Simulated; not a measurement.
# B3P2: which structure is lowest, part 3 of 4

2 trial structures of B3P2 are relaxed, then compared.

DFT PBE, scalar-relativistic, plane waves, PAW. The steps go on from the part before.

### 7 A loose first relaxation (candidate B)

input.yaml reads:

```yaml
crystal:
  lattice:
    - [2.5913794513, 1.4961336238, 4.7166997505]
    - [-2.5913794513, 1.4961336238, 4.7166997505]
    - [0.0, -2.9922672477, 4.7166997505]
  atoms:
    - { symbol: B, position: [0.05625, 0.44375, 0.75] }
    - { symbol: B, position: [0.75, 0.05625, 0.44375] }
    - { symbol: B, position: [0.44375, 0.75, 0.05625] }
    - { symbol: B, position: [0.94375, 0.55625, 0.25] }
    - { symbol: B, position: [0.25, 0.94375, 0.55625] }
    - { symbol: B, position: [0.55625, 0.25, 0.94375] }
    - { symbol: P, position: [0.85218, 0.85218, 0.85218] }
    - { symbol: P, position: [0.64782, 0.64782, 0.64782] }
    - { symbol: P, position: [0.14782, 0.14782, 0.14782] }
    - { symbol: P, position: [0.35218, 0.35218, 0.35218] }
basis:
  ecutwfc: 420
kpoints:
  mp_grid: { grid: [6, 6, 6] }
hamiltonian:
  xc: pbe
scf:
  occupations: { method: gaussian, width: 0.1 }
  lower_state_search: "off"
output:
  forces: true
  stress: true
  eigenvalues: true
relax:
  adjacent_minimum: "off"
  f_tol: 0.04
  max_steps: 70
  cell: { stress_tol: 0.4 }
```

Launch:

```bash
$ dft run input.yaml --threads 1 --pin off --max-ram 2560MiB --backend cpu --events-out ev --progress --plain --runs-dir out
```

Log:

```text
Warning: RAYON_NUM_THREADS=1 ignored (pool sized by the plan → 1); use --threads N
Engine: dft, aarch64-unknown-linux-gnu
Pseudopotentials: kind: paw
Pseudopotential: B, paw, valence charge 3, recommended cutoff 420 eV (normal), B.paw
Pseudopotential: P, paw, valence charge 5, recommended cutoff 420 eV (normal), P.paw
Functional definition: PBE
  parameter kappa = 0.804
  parameter beta = 0.06672455060314922
  exchange = pbe_x(kappa = kappa, mu = beta*pi^2/3)
  correlation = pbe_c(beta = beta)
Crystal: 10 atoms, lattice volume = 109.721 Å³
Basis set: ecut = 420 eV, 2157 PW (Γ), exchange–correlation on 80×80×80 points (8 copies of the dense FFT grid, shifted against one another)
Bands: 29, of which v1, the nominal top of the filled ones, is band 19 counted from 1 (18 counted from 0)
Symmetry: 12 space group operations
Space group: R-3c (ITA 167), of the structure as read, at distance tolerance 4.8e-5 Å
k-points: 32 of 216
Non-local potential: B, projectors of the file, l = 0: 2, l = 1: 2, l = 2: 1
Non-local potential: P, projectors of the file, l = 0: 2, l = 1: 2, l = 2: 2
PAW form: soft (Blöchl's): semilocal exchange-correlation on the pseudo side does not see the compensation charge
PAW one-centre angular grid: B, 110 points (default); XC on 64 Gauss nodes
PAW one-centre angular grid: P, 110 points (default); XC on 64 Gauss nodes
Initial density: superposition of atomic densities (neutral atoms: chi_scale 0, normalization atom), corrected by the library's trained network
Initial wavefunctions: pseudopotential atomic-orbital guess
Functional: x = pbe(κ = 0.804, μ = 0.2195149727645171), c = pbe(β = 0.06672455060314922)
SCF iter   1: F=—  HF=-3949.838302 eV  |F-HF|=—  |Δ(HF+E_count)|=         —  Δρ=5.57e-3  dr2=3.04e-2  ethr=1.77e-3  ⟨swp⟩=7.2  Hψ=5187  notcnv=0  defer=15
preconditioner: auto → Kerker (q_TF=auto, 2.286 Å⁻¹)  [metal: Δε(μ)=0.035 eV  Ē_g=9.382 eV  σ=0.100 eV  W_gap=0.20  n_scr=20 (ndim 8)  ℏωp=21.9 eV  f_vac=0.000  D(μ)=3.37/eV (n_scr^D=20)]
SCF iter   2: F=—  HF=-3949.834911 eV  |F-HF|=—  |Δ(HF+E_count)|=   3.39e-3  Δρ=2.95e-3  dr2=7.75e-3  ethr=8.01e-5  ⟨swp⟩=1.4  Hψ=1387  notcnv=0  defer=18
SCF iter   3: F=—  HF=-3949.834648 eV  |F-HF|=—  |Δ(HF+E_count)|=   2.63e-4  Δρ=4.08e-4  dr2=1.24e-4  ethr=2.04e-5  ⟨swp⟩=2.8  Hψ=1460  notcnv=0  defer=18
SCF iter   4: F=—  HF=-3949.834700 eV  |F-HF|=—  |Δ(HF+E_count)|=   5.20e-5  Δρ=7.39e-5  dr2=6.02e-6  ethr=3.27e-7  ⟨swp⟩=2.5  Hψ=1361  notcnv=0  defer=18
SCF iter   5: F=—  HF=-3949.834710 eV  |F-HF|=—  |Δ(HF+E_count)|=   9.94e-6  Δρ=1.96e-5  dr2=5.59e-7  ethr=1.58e-8  ⟨swp⟩=2.6  Hψ=1427  notcnv=0  defer=18
SCF iter   6: F=-3949.834710 eV  HF=-3949.834710 eV  |F-HF|=1.79e-8  |Δ(HF+E_count)|=   2.05e-7  Δρ=4.31e-6  dr2=2.85e-8  ethr=2.63e-10  ⟨swp⟩=9.7  Hψ=4441  notcnv=0
SCF 1 converged in 6 iterations: F = -3949.834710 eV  dr2 = 2.85e-8
relax step   1: F+E_penalty+E_count = -3949.83471005 eV  Δ(F+E_penalty+E_count) = +0.000e0 eV  max|allowed force component| = 9.677e-1 eV/Å  Δτ_max = 0.0000 Å  P = -1.110 GPa  Ω = 109.721 Å³  (6 SCF iters, dr2 threshold 1.00e-7 eV, accepted)
Crystal: 10 atoms, lattice volume = 109.465 Å³
Basis set: ecut = 420 eV, 2147 PW (Γ), exchange–correlation on 80×80×80 points (8 copies of the dense FFT grid, shifted against one another)
Initial density: handed on by an earlier stage of this run
Initial wavefunctions: those handed on with the density
iter 1 solved again at ethr=3.87e-5 eV; its pass at ethr=3.10e-3 eV (dr2=1.47e-2 eV) is discarded
SCF iter   1: F=—  HF=-3950.005828 eV  |F-HF|=—  |Δ(HF+E_count)|=         —  Δρ=5.07e-3  dr2=1.45e-2  ethr=3.87e-5  ⟨swp⟩=2.0  Hψ=5610  notcnv=0
preconditioner: auto → Kerker (q_TF=auto, 2.287 Å⁻¹)  [metal: Δε(μ)=0.016 eV  Ē_g=9.409 eV  σ=0.100 eV  W_gap=0.09  n_scr=20 (ndim 8)  ℏωp=21.9 eV  f_vac=0.000  D(μ)=4.79/eV (n_scr^D=46)]
SCF iter   2: F=—  HF=-3950.004901 eV  |F-HF|=—  |Δ(HF+E_count)|=   9.27e-4  Δρ=2.95e-3  dr2=4.99e-3  ethr=3.81e-5  ⟨swp⟩=1.0  Hψ=928  notcnv=0
SCF iter   3: F=—  HF=-3950.004499 eV  |F-HF|=—  |Δ(HF+E_count)|=   4.02e-4  Δρ=1.80e-4  dr2=4.83e-5  ethr=1.31e-5  ⟨swp⟩=1.0  Hψ=928  notcnv=0
SCF iter   4: F=—  HF=-3950.004514 eV  |F-HF|=—  |Δ(HF+E_count)|=   1.45e-5  Δρ=5.83e-5  dr2=4.78e-6  ethr=1.27e-7  ⟨swp⟩=2.5  Hψ=1485  notcnv=0
SCF iter   5: F=-3950.004516 eV  HF=-3950.004516 eV  |F-HF|=2.12e-7  |Δ(HF+E_count)|=   1.95e-6  Δρ=1.41e-5  dr2=2.93e-7  ethr=2.63e-9  ⟨swp⟩=6.2  Hψ=4168  notcnv=0
SCF 2 converged in 5 iterations: F = -3950.004516 eV  dr2 = 2.93e-7
relax step   2: F+E_penalty+E_count = -3950.00451586 eV  Δ(F+E_penalty+E_count) = -1.698e-1 eV  max|allowed force component| = 5.086e-1 eV/Å  Δτ_max = 0.0399 Å  P = -0.940 GPa  Ω = 109.465 Å³  energy of the carried Pulay correction = +1.983e-4 eV  (5 SCF iters, dr2 threshold 1.00e-6 eV, accepted)
Crystal: 10 atoms, lattice volume = 108.264 Å³
iter 1 solved again at ethr=1.47e-4 eV; its pass at ethr=3.10e-3 eV (dr2=5.60e-2 eV) is discarded
SCF iter   1: F=—  HF=-3950.163789 eV  |F-HF|=—  |Δ(HF+E_count)|=         —  Δρ=9.63e-3  dr2=5.59e-2  ethr=1.47e-4  ⟨swp⟩=1.8  Hψ=5840  notcnv=0
preconditioner: auto → Kerker (q_TF=auto, 2.291 Å⁻¹)  [metal: Δε(μ)=0.041 eV  Ē_g=9.472 eV  σ=0.100 eV  W_gap=0.23  n_scr=20 (ndim 8)  ℏωp=22.0 eV  f_vac=0.000  D(μ)=3.53/eV (n_scr^D=20)]
SCF iter   2: F=—  HF=-3950.158712 eV  |F-HF|=—  |Δ(HF+E_count)|=   5.08e-3  Δρ=5.57e-3  dr2=1.84e-2  ethr=1.47e-4  ⟨swp⟩=1.0  Hψ=928  notcnv=0
SCF iter   3: F=—  HF=-3950.156630 eV  |F-HF|=—  |Δ(HF+E_count)|=   2.08e-3  Δρ=3.34e-4  dr2=8.89e-5  ethr=4.83e-5  ⟨swp⟩=1.0  Hψ=928  notcnv=0
SCF iter   4: F=—  HF=-3950.156656 eV  |F-HF|=—  |Δ(HF+E_count)|=   2.65e-5  Δρ=9.80e-5  dr2=6.24e-6  ethr=2.34e-7  ⟨swp⟩=2.1  Hψ=1448  notcnv=0
SCF iter   5: F=-3950.156662 eV  HF=-3950.156662 eV  |F-HF|=9.72e-8  |Δ(HF+E_count)|=   6.23e-6  Δρ=1.44e-5  dr2=2.23e-7  ethr=2.63e-9  ⟨swp⟩=7.4  Hψ=4545  notcnv=0
the search or the solves at the SCF's close seem to have found levels that the self-consistency loop had missed (the run counts 1). By its estimate they hold under 1e-12 electrons; where the run keeps them, the occupations were computed again with them
SCF 3 converged in 5 iterations: F = -3950.156662 eV  dr2 = 2.23e-7
relax step   3: F+E_penalty+E_count = -3950.15666233 eV  Δ(F+E_penalty+E_count) = -1.521e-1 eV  max|allowed force component| = 1.967e-1 eV/Å  Δτ_max = 0.0891 Å  P = -0.885 GPa  Ω = 108.264 Å³  energy of the carried Pulay correction = +1.132e-3 eV  (5 SCF iters, dr2 threshold 1.00e-6 eV, accepted)
[... 11 lines left out ...]
relax step   4: F+E_penalty+E_count = -3950.24366131 eV  Δ(F+E_penalty+E_count) = -8.700e-2 eV  max|allowed force component| = 4.009e-1 eV/Å  Δτ_max = 0.1107 Å  P = -1.141 GPa  Ω = 105.623 Å³  energy of the carried Pulay correction = +3.224e-3 eV  (6 SCF iters, dr2 threshold 1.00e-6 eV, accepted)
[... 10 lines left out ...]
relax step   5: F+E_penalty+E_count = -3950.28838561 eV  Δ(F+E_penalty+E_count) = -4.472e-2 eV  max|allowed force component| = 2.369e-1 eV/Å  Δτ_max = 0.0346 Å  P = +0.641 GPa  Ω = 103.963 Å³  energy of the carried Pulay correction = +4.564e-3 eV  (5 SCF iters, dr2 threshold 1.00e-6 eV, accepted)
[... 11 lines left out ...]
relax step   6: F+E_penalty+E_count = -3950.28504921 eV  Δ(F+E_penalty+E_count) = +3.336e-3 eV  max|allowed force component| = 3.469e-1 eV/Å  Δτ_max = 0.1280 Å  P = +0.953 GPa  Ω = 102.398 Å³  energy of the carried Pulay correction = +5.848e-3 eV  (6 SCF iters, dr2 threshold 1.00e-6 eV, rejected (line search))
[... 12 lines left out ...]
relax step   7: F+E_penalty+E_count = -3950.32021920 eV  Δ(F+E_penalty+E_count) = -3.183e-2 eV  max|allowed force component| = 8.978e-2 eV/Å  Δτ_max = 0.0404 Å  P = +0.080 GPa  Ω = 103.809 Å³  energy of the carried Pulay correction = +4.690e-3 eV  (7 SCF iters, accepted)
[... 10 lines left out ...]
relax step   8: F+E_penalty+E_count = -3950.32533586 eV  Δ(F+E_penalty+E_count) = -5.117e-3 eV  max|allowed force component| = 7.379e-3 eV/Å  Δτ_max = 0.0188 Å  P = -0.002 GPa  Ω = 103.670 Å³  energy of the carried Pulay correction = +4.803e-3 eV  (5 SCF iters, dr2 threshold 5.04e-7 eV, accepted)
Initial wavefunctions: pseudopotential atomic-orbital guess (no wavefunctions were taken with the density)
iter 1 solved again at ethr=1.69e-7 eV; its pass at ethr=3.10e-3 eV (dr2=6.41e-5 eV) is discarded
SCF iter   1: F=—  HF=-3950.322612 eV  |F-HF|=—  |Δ(HF+E_count)|=         —  Δρ=1.31e-4  dr2=1.72e-6  ethr=1.69e-7  ⟨swp⟩=3.1  Hψ=7440  notcnv=0
preconditioner: auto → Kerker (q_TF=auto, 2.308 Å⁻¹)  [metal: Δε(μ)=0.007 eV  Ē_g=9.909 eV  σ=0.100 eV  W_gap=0.04  n_scr=20 (ndim 8)  ℏωp=22.5 eV  f_vac=0.000  D(μ)=5.77/eV (n_scr^D=58)]
SCF iter   2: F=—  HF=-3950.322631 eV  |F-HF|=—  |Δ(HF+E_count)|=   1.84e-5  Δρ=7.02e-5  dr2=5.28e-7  ethr=4.53e-9  ⟨swp⟩=2.3  Hψ=1538  notcnv=0
SCF iter   3: F=—  HF=-3950.322635 eV  |F-HF|=—  |Δ(HF+E_count)|=   4.13e-6  Δρ=2.63e-6  dr2=8.64e-9  ethr=1.39e-9  ⟨swp⟩=2.0  Hψ=1540  notcnv=0
SCF iter   4: F=-3950.322635 eV  HF=-3950.322635 eV  |F-HF|=5.06e-10  |Δ(HF+E_count)|=   2.59e-9  Δρ=9.92e-7  dr2=1.67e-9  ethr=1.68e-11  ⟨swp⟩=6.0  Hψ=3547  notcnv=0
SCF 9 converged in 4 iterations: F = -3950.322635 eV  dr2 = 1.67e-9
relax step   9: F+E_penalty+E_count = -3950.32263484 eV  Δ(F+E_penalty+E_count) = +2.701e-3 eV  max|allowed force component| = 8.075e-3 eV/Å  Δτ_max = 0.0000 Å  P = -0.031 GPa  Ω = 103.670 Å³  stress off target by 1.96e-1 GPa  SCF on the basis re-selected at this cell (its energy is not comparable with the rows above)  (4 SCF iters)
basis re-selected at this cell: Δ(F+E_penalty+E_count) = +2.701e-3 eV, ΔP = -0.029 GPa vs the last step (what re-selecting the basis moved, of the pressure what is left beyond the Pulay correction that the steps carried, after the strain that the cell walked since its last selection, with what the two solves' SCF thresholds leave and, on support functions, any second-order correction that the steps lacked; it is no measure of the basis error at this ecutwfc). This SCF's stress stands 1.96e-1 GPa from its target on what of the cell is left free (relax.cell.stress_tol is 4.00e-1 GPa) and its largest allowed force component is 8.08e-3 eV/Å (relax.f_tol is 4.00e-2 eV/Å): within both
SCF converged after 4 iterations
Free energy (F): -3950.322635 eV
Harris-Foulkes:  -3950.322635 eV  (|F-HF|=5.06e-10)
Internal energy: -3950.293783 eV  (E = F + TS)
E sigma→0 (E₀):  -3950.308209 eV
Entropy (-TS):   -0.028851 eV (-2.885 meV/atom)
Fermi energy:    10.384616 eV
--- Per-component energies (eV) ---
  E_band       = 133.949337
  E_kinetic    = 570.470385
  E_local      = -261.374485  (includes V_loc(G=0)·N_el)
  E_nonlocal   = 205.919935
  E_hartree    = 69.217794
  E_xc         = -440.325594
  E_vxc        = -474.511963  (∫ρ·V_xc dr)
  E_paw        = -2747.626425  (= ΣΔE_a)
  E_vpaw       = -44.989657  (= ΣTr[D̂ρ^β])
  E_aug_tail   = -0.000002  (compensation charges beyond the density's cutoff)
  E_ewald      = -1346.575391
  E_smearing   = -0.028851  (= −TS)
  E_closure    = -0.000000  (closes the sum)
  Σ components = -3950.322635   (vs F -3950.322635, Δ=0.00e0)
--- Forces (eV/Å), atoms counted from 1 ---
  atom   1  B     -0.00807546     0.00000000     0.00000000
  atom   2  B      0.00403773    -0.00699355    -0.00000000
  atom   3  B      0.00403773     0.00699355     0.00000000
  atom   4  B      0.00807546     0.00000000    -0.00000000
  atom   5  B     -0.00403773     0.00699355     0.00000000
  atom   6  B     -0.00403773    -0.00699355    -0.00000000
  atom   7  P     -0.00000000    -0.00000000     0.00168001
  atom   8  P      0.00000000     0.00000000    -0.00168001
  atom   9  P      0.00000000     0.00000000    -0.00168001
  atom  10  P     -0.00000000    -0.00000000     0.00168001
  max |Σ_I F_I| component: 5.55e-17 eV/Å
--- Stress (GPa, compression-positive) ---
       -0.144227      -0.000000       0.000000
       -0.000000      -0.144227      -0.000000
        0.000000      -0.000000       0.195583
  P = ⅓ Tr σ = -0.0310 GPa (-0.310 kbar)
--- Band table (eV; the first three rows and the last of 32) ---
  k-point 0: bands = ["-6.3029", "-2.3451", "-1.6135", "-0.5125", "0.6335", "1.7022", "1.7022", "2.8317", "2.9981", "2.9981", "3.3856", "3.3856", "4.8841", "5.8263", "5.8263", "7.6379", "9.6255", "9.6255", "10.8375", "10.8375", "13.2727", "13.2727", "13.5118", "14.2838", "14.2838", "15.1308", "15.6547", "16.6446", "16.7842"]
  k-point 1: bands = ["-6.1092", "-2.4949", "-2.0501", "-0.2461", "-0.0882", "1.5349", "1.7689", "2.2981", "2.5215", "3.7075", "3.8715", "4.0674", "5.8115", "6.6072", "6.6238", "7.0456", "8.7640", "9.5411", "10.9096", "11.3006", "12.2849", "12.3800", "13.5832", "13.7290", "14.4428", "15.1237", "15.6748", "16.2985", "16.8627"]
  k-point 2: bands = ["-5.5379", "-3.4728", "-2.1508", "-1.0760", "0.2745", "1.3654", "1.4691", "1.8861", "2.2592", "4.6623", "4.7871", "5.3180", "6.2595", "7.2872", "7.6989", "8.1243", "8.4127", "9.1309", "10.9190", "10.9387", "11.3887", "11.3925", "12.3751", "13.6552", "13.8888", "14.4166", "14.6767", "15.8112", "15.9360"]
  k-point 31: bands = ["-5.0665", "-5.0665", "-0.9655", "-0.9655", "1.8465", "1.8465", "1.8465", "1.8465", "3.2305", "3.2305", "5.6420", "5.6420", "5.6420", "5.6420", "5.8788", "5.8788", "9.1719", "9.1719", "9.1719", "9.1719", "11.3713", "11.3713", "13.8275", "13.8275", "13.8275", "13.8275", "17.4695", "17.4695", "17.4695"]
--- Relaxed structure (8 steps of the walk, 7 accepted, 1 SCFs on fresh bases) ---
  F+E_penalty+E_count = -3950.32263484 eV   max|allowed force component| = 8.075e-3 eV/Å   (the final SCF, on the basis selected at the relaxed cell)
  cell:  # Å, volume = 103.6703 Å³
    - [2.4820291452720955, 1.4330001951421754, 4.857914781248347]
    - [-2.4820291452720955, 1.4330001951421754, 4.857914781248347]
    - [-2.1397308929424117e-18, -2.8660003903358473, 4.857914781233156]
  atoms:
    - { symbol: B, position: [-8.333481585637292e-5, 0.5000833348158562, 0.7500000000000001] }
    - { symbol: B, position: [0.75, -8.333481585631741e-5, 0.5000833348158561] }
    - { symbol: B, position: [0.5000833348158562, 0.75, -8.333481585642843e-5] }
    - { symbol: B, position: [1.0000833348158562, 0.49991666518414374, 0.24999999999999994] }
    - { symbol: B, position: [0.24999999999999978, 1.0000833348158562, 0.4999166651841438] }
    - { symbol: B, position: [0.49991666518414357, 0.24999999999999978, 1.0000833348158562] }
    - { symbol: P, position: [0.868327120207856, 0.868327120207856, 0.868327120207856] }
    - { symbol: P, position: [0.631672879792144, 0.631672879792144, 0.631672879792144] }
    - { symbol: P, position: [0.1316728797921443, 0.1316728797921443, 0.13167287979214432] }
    - { symbol: P, position: [0.36832712020785563, 0.36832712020785563, 0.36832712020785563] }
```

Wall time 66 s (1 thread of Arm Neoverse V1, shared host); peak memory 0.4 GiB.

The steps of the relaxation:

```csv
step,energy from step 1 (eV/cell),largest force component (eV/Å),pressure (GPa),volume (Å³)
1,0.0000,0.9677,-1.11,109.72
2,-0.1698,0.5086,-0.94,109.46
3,-0.3220,0.1967,-0.89,108.26
4,-0.4090,0.4009,-1.14,105.62
5,-0.4537,0.2369,0.64,103.96
6,-0.4503,0.3469,0.95,102.40
7,-0.4855,0.0898,0.08,103.81
8,-0.4906,0.0074,0.00,103.67
9,-0.4879,0.0081,-0.03,103.67
```

Step 1 is the start. Step 9 repeats the geometry before it on a plane-wave basis chosen anew for that cell, so its energy need not be comparable with the rows above. Step 6 was tried and not accepted.

Lengths and angles in the start's conventional setting:

|  | before | after | change |
| --- | --- | --- | --- |
| a (Å) | 5.183 | 4.964 | -4.2 % |
| b (Å) | 5.183 | 4.964 | -4.2 % |
| c (Å) | 14.150 | 14.574 | +3.0 % |
| volume (Å³/atom) | 10.97 | 10.37 | -5.5 % |
| shortest distance (Å) | 2.020 | 2.023 | +0.1 % |
| space group (0.01 Å) | R-3c | R-3c | same |

Forces and stress were held to the start's 12 operations: a distortion of lower symmetry was not tested.

(Part 3 of 4 ends here.)
